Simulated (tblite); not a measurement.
# C6H5Br (bromobenzene): GFN1-xTB

What is the vertical singlet–triplet gap of C6H5Br (bromobenzene) at GFN1-xTB? 

The results are computed with tblite 0.8.0.

6 further runs of the same task are left out: 6 set aside as unsound or not needed.

## 1. Starting point

C6H5Br has 12 atoms, charge 0, and is taken as a singlet. As SMILES, `Brc1ccccc1`. Geometry: a rough force-field guess.

Bond lengths: Br1–C2 1.931 Å, C2–C3 1.405 Å, C3–C4 1.413 Å, C4–C5 1.350 Å, C5–C6 1.373 Å, C2–C7 1.414 Å, C6–C7 1.408 Å, C3–H8 1.039 Å, C4–H9 1.163 Å, C5–H10 1.101 Å, C6–H11 1.060 Å, C7–H12 1.071 Å. Some angles: Br1–C2–C3 120.4°, Br1–C2–C7 118.8°, C3–C2–C7 120.8°, C2–C3–C4 116.6°, C3–C4–C5 122.6°, C4–C5–C6 120.6°, C5–C6–C7 120.0°, C2–C7–C6 118.9°, C2–C3–H8 120.4°, C4–C3–H8 122.5°.

## 2. The polarisability at GFN1-xTB

File job.py:

```python
# GFN1-xTB finite-field polarizability
import json
import numpy as np
from tblite.interface import Calculator
from tblite.library import ffi

symbols = ["Br", "C", "C", "C", "C", "C", "C", "H", "H", "H", "H", "H"]
numbers = np.array([35, 6, 6, 6, 6, 6, 6, 1, 1, 1, 1, 1])
positions = np.array([
    [-0.046400, -3.249600, -0.309900],
    [-0.047300, -1.326800, -0.135500],
    [-0.909100, -0.696600, 0.778500],
    [-0.763100, 0.700900, 0.925700],
    [0.034000, 1.438200, 0.123300],
    [0.863200, 0.830200, -0.786500],
    [0.853500, -0.571600, -0.920700],
    [-1.517100, -1.262600, 1.402900],
    [-1.480200, 1.200300, 1.692500],
    [0.063700, 2.528300, 0.272100],
    [1.529800, 1.404500, -1.377500],
    [1.496200, -1.050200, -1.631000],
]) / 0.5291772

def dipole(field):
    calculator = Calculator("GFN1-xTB", numbers, positions, charge=0, uhf=0)
    calculator.set("verbosity", 0)
    calculator.set("accuracy", 0.01)
    calculator.add("spin-polarization", 1.0)
    calculator.add("electric-field", ffi.new("double[3]", list(field)))
    return calculator.singlepoint()

F = 0.0005  # field step, atomic units
res = dipole([0.0, 0.0, 0.0])
alpha = np.array([(dipole(F * v).get('dipole') - dipole(-F * v).get('dipole')) / (2 * F) for v in np.eye(3)])
print(f"E = {res.get('energy'):.8f} Eh")
print("polarizability tensor (bohr^3)")
for row in alpha:
    print("".join(f"{v:12.4f}" for v in row))
w = np.linalg.eigvalsh((alpha + alpha.T) / 2)
print("principal values", np.round(w, 3), " isotropic %.3f" % w.mean())
out = {k: np.asarray(res.get(k)).tolist() for k in ("energy", "gradient", "charges", "dipole", "orbital-energies", "orbital-occupations")}
out.update(symbols=symbols, positions=(positions * 0.529177210903).tolist(), alpha=alpha.tolist())
json.dump(out, open("results.json", "w"))
```

Launch:

```
$ python job.py
```

Output:

```text
E = -19.22839025 Eh
polarizability tensor (bohr^3)
     64.9474      2.5197    -22.1364
      2.5195    112.7100      5.7375
    -22.1365      5.7373     65.8729
principal values [ 42.785  87.343 113.403]  isotropic 81.177
```

It took 0.2 s on 1 thread of Arm Neoverse V1, shared host.

## 3. The triplet

File script.py:

```python
import json
import numpy as np
from tblite.interface import Calculator
from tblite.library import ffi

symbols = ["Br", "C", "C", "C", "C", "C", "C", "H", "H", "H", "H", "H"]
numbers = np.array([35, 6, 6, 6, 6, 6, 6, 1, 1, 1, 1, 1])
positions = np.array([
    [-0.046400, -3.249600, -0.309900],
    [-0.047300, -1.326800, -0.135500],
    [-0.909100, -0.696600, 0.778500],
    [-0.763100, 0.700900, 0.925700],
    [0.034000, 1.438200, 0.123300],
    [0.863200, 0.830200, -0.786500],
    [0.853500, -0.571600, -0.920700],
    [-1.517100, -1.262600, 1.402900],
    [-1.480200, 1.200300, 1.692500],
    [0.063700, 2.528300, 0.272100],
    [1.529800, 1.404500, -1.377500],
    [1.496200, -1.050200, -1.631000],
]) / 0.529177210903

def dipole(field):
    calculator = Calculator("GFN1-xTB", numbers, positions, charge=0, uhf=2)
    calculator.set("verbosity", 0)
    calculator.set("accuracy", 0.01)
    calculator.add("spin-polarization", 1.0)
    calculator.add("electric-field", ffi.new("double[3]", list(field)))
    return calculator.singlepoint()

F = 0.0005  # field step, atomic units
res = dipole([0.0, 0.0, 0.0])
alpha = np.array([(dipole(F * v).get('dipole') - dipole(-F * v).get('dipole')) / (2 * F) for v in np.eye(3)])
print(f"E = {res.get('energy'):.8f} Eh")
print("polarizability tensor (bohr^3)")
for row in alpha:
    print("".join(f"{v:12.4f}" for v in row))
w = np.linalg.eigvalsh((alpha + alpha.T) / 2)
print("principal values", np.round(w, 3), " isotropic %.3f" % w.mean())
out = {k: np.asarray(res.get(k)).tolist() for k in ("energy", "gradient", "charges", "dipole", "orbital-energies", "orbital-occupations")}
out.update(symbols=symbols, positions=(positions * 0.529177210903).tolist(), alpha=alpha.tolist())
json.dump(out, open("results.json", "w"))
```

Launch:

```
$ python script.py
```

Output:

```text
E = -19.07971894 Eh
polarizability tensor (bohr^3)
     64.0614      7.7860    -18.1978
      7.7852    142.3435      4.2430
    -18.1975      4.2383     64.6075
principal values [ 45.384  82.438 143.19 ]  isotropic 90.337
```

It took 0.3 s on 1 thread of Arm Neoverse V1, shared host.

## 4. What came out

Level: GFN1-xTB.

| quantity | value |
| --- | --- |
| singlet: total energy | -19.22839 Eh |
| singlet: dipole moment | 1.53 D |
| singlet: HOMO energy | -11.43 eV |
| singlet: LUMO energy | -7.41 eV |
| singlet: HOMO–LUMO gap | 4.01 eV |
| singlet: largest force on an atom | 3.853 eV/Å |
| singlet: mean static polarisability | 81.2 bohr³ |
| triplet: total energy | -19.07972 Eh |
| triplet: dipole moment | 0.47 D |
| triplet: HOMO energy (as the program lists it) | -7.59 eV |
| triplet: LUMO energy (as the program lists it) | -7.29 eV |
| triplet: largest force on an atom | 5.133 eV/Å |
| triplet: mean static polarisability | 90.3 bohr³ |
| vertical energy of the triplet above the singlet | 4.046 eV |

What this shows: At this shape the triplet lies 4.05 eV (93 kcal/mol) above the singlet. The largest force (singlet) is 3.85 eV/Å: the shape isn't a stationary point for this species at this level.
